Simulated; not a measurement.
# SiS4: what a guessed cell relaxes into, part 3 of 3

Where does this trial cell of SiS4 go when cell and atoms are let free?

DFT PBE, scalar-relativistic, plane waves, PAW. The steps go on from the part before.

### 6 Relaxation repeated from the relaxed cell

input.yaml

```yaml
crystal:
  lattice:
    - [3.2391310034, 0.0, 0.0]
    - [-1.6195655017, 2.8051697352, 0.0]
    - [0.0, 0.0, 12.7451950361]
  atoms:
    - { symbol: Si, position: [0.0, 0.0, 0.5] }
    - { symbol: S, position: [0.3333333333, 0.6666666667, 0.0593406709] }
    - { symbol: S, position: [0.6666666667, 0.3333333333, 0.9406593291] }
    - { symbol: S, position: [0.3333333333, 0.6666666667, 0.604895967] }
    - { symbol: S, position: [0.6666666667, 0.3333333333, 0.395104033] }
basis:
  ecutwfc: 420
kpoints:
  mp_grid: { grid: [12, 12, 4] }
hamiltonian:
  xc: pbe
scf:
  occupations: { method: gaussian, width: 0.1 }
output:
  forces: true
  stress: true
  eigenvalues: true
relax:
  adjacent_minimum: "off"
  f_tol: 0.01
  max_steps: 80
  cell: { stress_tol: 0.05 }
```

Run with:

```
> dft run input.yaml --threads 1 --pin off --max-ram 2560MiB --backend cpu --events-out ev --progress --plain --runs-dir out
```

Standard output, shortened:

```text
Warning: RAYON_NUM_THREADS=1 ignored (pool sized by the plan → 1); use --threads N
[...]
Pseudopotentials: kind: paw
Pseudopotential: Si, paw, valence charge 4, recommended cutoff 420 eV (normal), Si.paw
Pseudopotential: S, paw, valence charge 6, recommended cutoff 420 eV (normal), S.paw
Functional definition: PBE
[...]
Crystal: 5 atoms, lattice volume = 115.807 Å³
[...]
  cell:  # Å, volume = 115.8068 Å³
    - [3.239131003440311, 0.0, 0.0]
    - [-1.6195655017201556, 2.805169735165089, 0.0]
    - [0.0, 0.0, 12.7451950361]
  atoms:
    - { symbol: Si, position: [0.0, 0.0, 0.5] }
    - { symbol: S, position: [0.3333333333333333, 0.6666666666666666, 0.0593406709] }
    - { symbol: S, position: [0.6666666666666665, 0.3333333333333333, 0.9406593291] }
    - { symbol: S, position: [0.3333333333333333, 0.6666666666666666, 0.604895967] }
    - { symbol: S, position: [0.6666666666666665, 0.3333333333333333, 0.395104033] }
```

Run time: 9.9 s. Hardware: 1 thread of Intel Xeon 6975P-C (Granite Rapids), shared host; peak memory 0.49 GiB.

Step by step:

```csv
step,energy from step 1 (eV/cell),largest force component (eV/Å),pressure (GPa),volume (Å³)
1,0.0000,0.0029,0.00,115.81
2,0.0000,0.0029,0.00,115.81
```

Step 1 is the start. Step 2 repeats the geometry before it on a plane-wave basis chosen anew for that cell, so its energy need not be comparable with the rows above.

|  | before | after | change |
| --- | --- | --- | --- |
| a (Å) | 3.239 | 3.239 | 0.0 % |
| b (Å) | 3.239 | 3.239 | 0.0 % |
| c (Å) | 12.745 | 12.745 | 0.0 % |
| volume (Å³/atom) | 23.16 | 23.16 | 0.0 % |
| shortest distance (Å) | 2.299 | 2.299 | 0.0 % |
| space group (0.01 Å) | P-3m1 | P-3m1 | same |

Forces and stress were held to the start's 12 operations: a distortion of lower symmetry was not tested.

### 7 Variant: n_extra_bands 8, chi_scale 0.1, accuracy low

Changes to input.yaml since step 6:

```diff
@@ -19,10 +19,8 @@
   occupations: { method: gaussian, width: 0.1 }
+  n_extra_bands: 8
+  initial_density: { chi_scale: 0.1 }
 output:
   forces: true
+  eigenvalues: true
   stress: true
-  eigenvalues: true
-relax:
-  adjacent_minimum: "off"
-  f_tol: 0.01
-  max_steps: 80
-  cell: { stress_tol: 0.05 }
+accuracy: low
```

Run with:

```
> dft run input.yaml --threads 1 --pin off --max-ram 2560MiB --backend cpu --events-out ev --progress --plain --runs-dir out
```

Standard output, shortened:

```text
Warning: RAYON_NUM_THREADS=1 ignored (pool sized by the plan → 1); use --threads N
scf.n_extra_bands = 8 over 14 filled bands (N_el = 28.0): the run solves 22 bands
[...]
[... 4 set-up lines as earlier in the session ...]
[...]
Crystal: 5 atoms, lattice volume = 115.807 Å³
[...]
  atom   2  S      0.00000000     0.00000000    -0.00126969
  atom   3  S      0.00000000    -0.00000000     0.00126969
  atom   4  S      0.00000000     0.00000000     0.00288332
  atom   5  S     -0.00000000    -0.00000000    -0.00288332
[...]
--- Stress (GPa, compression-positive) ---
       -0.003577       0.000000       0.000000
        0.000000      -0.003577      -0.000000
        0.000000      -0.000000       0.013636
  P = ⅓ Tr σ = 0.0022 GPa (0.022 kbar)
--- Band table (eV; the first three rows and the last of 69) ---
[... band rows left out ...]
[...]
```

Run time: 5.5 s. Hardware: 1 thread of Intel Xeon 6975P-C (Granite Rapids), shared host; peak memory 0.46 GiB.

| run | ending | energy change | pressure (GPa) | gap (eV) | force (eV/Å) | cycles | time |
| --- | --- | --- | --- | --- | --- | --- | --- |
| step 6 | converged | 0 | 0.0 | 0.00 | 0.00 | - | 9.9 s |
| variant | converged | 0.0 meV/atom | 0.0 | 0.00 | 0.00 | 11 | 5.5 s |

The changed input (band count, start and accuracy level) leaves the energy the same to the digits printed.

### 8 What came out

The summary covers parts 1 to 3. Changes of volume or cell count from the first structure of part 1.

| quantity | value |
| --- | --- |
| symmetry at the end (tolerance 0.05 Å) | space group P-3m1 (No. 164) |
| conventional cell | a = 3.239 Å, b = 3.239 Å, c = 12.745 Å, α = 90.00°, β = 90.00°, γ = 120.00° |
| volume | 23.16 Å³/atom |
| energy over the elements | +0.08 eV/atom |
| gap on the mesh | none (metal) |

The space group P-3m1 (No. 164) is kept, and the volume per atom grows by 5.4 % from the first guess. The formation energy is positive, so the separate elements lie lower. No finished test with a distortion of lower symmetry is shown, so the end may be a saddle point. The final runs have no spin polarisation, so no magnetic state was tried and one may lie lower. Layers here are held mostly by dispersion, which this level lacks, so their spacing and the stiffness across them are unreliable there.
